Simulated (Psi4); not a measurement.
# revPBE/def2-SVPD (core potential) run of CH3In (SMILES C[In])

Aim: the vertical electron affinity of CH3In at revPBE/def2-SVPD (core potential), from 2 runs. 

The calculation is run with Psi4 1.11.

4 further runs of the same task are left out: 4 that didn't finish.

### 1 The system as given

CH3In has 5 atoms, charge 0, and is taken as a singlet. SMILES: `C[In]`. Geometry: relaxed at PBE0-D4/def2-TZVP.

Bond lengths: C1–In2 2.238 Å, C1–H3 1.096 Å, C1–H4 1.096 Å, C1–H5 1.096 Å. Angles: In2–C1–H3 111.3°, In2–C1–H4 111.3°, In2–C1–H5 111.3°, H3–C1–H4 107.6°, H3–C1–H5 107.6°, H4–C1–H5 107.6°.

### 2 Energy and gradient at revPBE/def2-SVPD (core potential)

run_ase.py reads:

```python
import numpy as np
from ase.calculators.psi4 import Psi4
from ase import Atoms

a = Atoms(['C', 'In', 'H', 'H', 'H'], positions=[
    [-0.182770, 0.073150, -0.070580],
    [1.772750, -0.709460, 0.684610],
    [-0.972960, -0.040920, 0.680150],
    [-0.502560, -0.460530, -0.972760],
    [-0.114460, 1.137770, -0.321410],
])
calc = Psi4(atoms=a, method='revpbe', basis='def2-SVPD', memory='2200MB', num_threads=1, charge=0, multiplicity=1, label='ch3in', reference='rks')
calc.psi4.set_options({'puream': True, 'e_convergence': 1e-09, 'd_convergence': 1e-08, 'scf_type': 'pk', 'dft_radial_points': 99, 'dft_spherical_points': 590})
a.calc = calc

forces = a.get_forces()
print(f'energy: {a.get_potential_energy():.6f} eV')
print('forces / eV A^-1')
print(np.round(forces, 5))
```

Run with:

```bash
$ python run_ase.py
```

ch3in.dat:

```text
[...]
    !!!  WARNING: ECP capability is in beta. Please check occupations closely.  !!!
[...]
  Running in c1 symmetry.
[...]
  Nuclear repulsion =   51.184425989980873
[...]
  Multiplicity = 1
[...]
  Nalpha       = 15
  Nbeta        = 15
[...]
    Number of basis functions: 76
[...]
   @RKS iter   1:  -229.53276086671451   -4.79260e-01   1.25701e-02 DIIS/ADIIS
[...]
   @RKS iter  11:  -230.04635984354070   -5.40012e-12   7.59038e-09 DIIS
[...]
    Orbital Energies [Eh]
    ---------------------
    Doubly Occupied:
       1A     -9.868070     2A     -4.461480     3A     -2.906032
       4A     -2.906032     5A     -2.892677     6A     -0.671182
       7A     -0.671182     8A     -0.663668     9A     -0.660401
      10A     -0.660401    11A     -0.578227    12A     -0.327970
      13A     -0.327969    14A     -0.310034    15A     -0.163531
[...]
  @RKS Final Energy:  -230.04635984354070
   => Energetics <=
    Nuclear Repulsion Energy =             51.1844259899808733
    One-Electron Energy =                -489.8867410253584467
    Two-Electron Energy =                 231.9142831543490502
    DFT Exchange-Correlation Energy =     -23.2583279625121619
    Empirical Dispersion Energy =           0.0000000000000000
    VV10 Nonlocal Energy =                  0.0000000000000000
    Total Energy =                       -230.0463598435406993
[...]
 Multipole Moments:
 ------------------------------------------------------------------------------------
     Multipole            Electronic (a.u.)      Nuclear  (a.u.)        Total (a.u.)
 ------------------------------------------------------------------------------------
 L = 1.  Multiply by 2.5417464519 to convert [e a0] to [Debye]
 Dipole X            :         22.0035158          -21.9500307            0.0534851
 Dipole Y            :         -8.8059113            8.7845070           -0.0214043
 Dipole Z            :          8.4974052           -8.4767504            0.0206548
 Magnitude           :                                                    0.0611998
[...]
  -Total Gradient:
     Atom            X                  Y                   Z
    ------   -----------------  -----------------  -----------------
       1       -0.002690778645     0.001079836585    -0.001039409039
       2       -0.008752260614     0.003502676108    -0.003379977758
       3        0.007974692212     0.000849882163    -0.006837135950
       4        0.003556665099     0.004790975414     0.008686567058
       5       -0.000088535095    -0.010223245570     0.002569790625
[...]
```

The script printed:

```text
energy: -6259.880301 eV
forces / eV A^-1
[[ 0.13837 -0.05553  0.05345]
 [ 0.45006 -0.18011  0.17381]
 [-0.41008 -0.0437   0.35158]
 [-0.18289 -0.24636 -0.44668]
 [ 0.00455  0.5257  -0.13214]]
```

Wall time 26 s (1 thread of Intel Xeon at 2.50GHz (Skylake/Cascade Lake), shared host); peak memory 0.89 GiB.

### 3 The doublet anion: a single-point energy at U-revPBE/def2-SVPD (core potential)

calc.py reads:

```python
import psi4

psi4.set_memory(2200000000)
psi4.set_num_threads(1)
psi4.core.set_output_file('ch3in.out', False)

m = psi4.geometry("""
-1 2
C     -0.34538524     0.13823347    -0.13337687
In     3.35001199    -1.34068510     1.29372540
H     -1.83862793    -0.07732759     1.28529722
H     -0.94970076    -0.87027557    -1.83824998
H     -0.21629805     2.15007369    -0.60737687
units bohr
symmetry c1
""")

psi4.set_options({
    'basis': 'def2-SVPD',
    'reference': 'uks',
    'puream': True,
    'e_convergence': 1e-09,
    'd_convergence': 1e-08,
    'scf_type': 'pk',
    'dft_radial_points': 99,
    'dft_spherical_points': 590,
    'maxiter': 100,
})

energy_value, wavefunction = psi4.energy("revpbe", molecule=m, return_wfn=True)
psi4.oeprop(wavefunction, "MULLIKEN_CHARGES", "DIPOLE", "MAYER_INDICES", title="REVPBE")
print(f'total energy {energy_value:.8f} hartree = {energy_value * 27.211386:.5f} eV')
```

Run with:

```bash
$ python calc.py
```

ch3in.out (excerpt; [...] marks lines left out):

```text
[...]
    !!!  WARNING: ECP capability is in beta. Please check occupations closely.  !!!
[...]
  Running in c1 symmetry.
[...]
  Nuclear repulsion =   51.184426021854357
[...]
  Multiplicity = 2
[...]
  Nalpha       = 16
  Nbeta        = 15
[...]
    Number of basis functions: 76
[...]
   @UKS iter   1:  -229.36904432657701   -3.34239e-01   1.35672e-02 DIIS/ADIIS
[...]
   @UKS iter  38:  -230.03877611465367   -9.98369e-10   5.94825e-09 DIIS
[...]
   @S^2 Observed:                7.542101183E-01
[...]
  @UKS Final Energy:  -230.03877611465367
   => Energetics <=
    Nuclear Repulsion Energy =             51.1844260218543567
    One-Electron Energy =                -495.7924964448642982
    Two-Electron Energy =                 237.9820923226159266
    DFT Exchange-Correlation Energy =     -23.4127980142596321
    Empirical Dispersion Energy =           0.0000000000000000
    VV10 Nonlocal Energy =                  0.0000000000000000
    Total Energy =                       -230.0387761146536718
[...]
 Multipole Moments:
 ------------------------------------------------------------------------------------
     Multipole            Electronic (a.u.)      Nuclear  (a.u.)        Total (a.u.)
 ------------------------------------------------------------------------------------
 L = 1.  Multiply by 2.5417464519 to convert [e a0] to [Debye]
 Dipole X            :         21.6802901          -21.9500307           -0.2697406
 Dipole Y            :         -8.6308806            8.7845070            0.1536264
 Dipole Z            :          8.3611142           -8.4767504           -0.1156362
 Magnitude           :                                                    0.3312594
[...]
  Mulliken Charges: (a.u.)
   Center  Symbol    Alpha    Beta     Spin     Total
       1     C     2.98812  3.07232 -0.08420 -0.06043
       2    IN    11.41503 10.34317  1.07186 -0.75820
       3     H     0.53269  0.53262  0.00008 -0.06531
       4     H     0.53271  0.53266  0.00005 -0.06536
       5     H     0.53145  0.51924  0.01222 -0.05069
   Total alpha = 16.00000, Total beta = 15.00000, Total charge = -1.00000
  Mayer Bond Indices:
  Total Bond Index:
[...]
```

Standard output:

```text
total energy -230.03877611 hartree = -6259.67393 eV
```

Run time: 68 s. Hardware: 1 thread of Intel Xeon at 2.50GHz (Skylake/Cascade Lake), shared host; peak memory 0.88 GiB.

### 4 Summary of results

Level: revPBE/def2-SVPD (core potential).

| quantity | value |
| --- | --- |
| singlet CH3In: total energy | -230.04636 Eh |
| singlet CH3In: dipole moment | 0.16 D |
| singlet CH3In: HOMO energy | -4.45 eV |
| singlet CH3In: LUMO energy | -2.04 eV |
| singlet CH3In: HOMO–LUMO gap | 2.41 eV |
| singlet CH3In: largest force on an atom | 0.542 eV/Å |
| doublet anion: total energy | -230.03878 Eh |
| doublet anion: HOMO energy (highest over α and β) | 2.45 eV |
| doublet anion: LUMO energy (lowest over α and β) | 2.70 eV |
| doublet anion: ⟨S²⟩ | 0.754 |
| vertical electron affinity (to the doublet anion) | -0.206 eV |

The anion lies 0.21 eV (4.8 kcal/mol) above the neutral: the electron isn't bound at this level, and such a value depends on the basis. The largest force (singlet CH3In) is 0.54 eV/Å: the shape isn't a stationary point for this species at this level. The HOMO (doublet anion) lies at positive energy, 2.45 eV, as semi-local functionals often give for anions; only total energies tell whether the electron is bound.
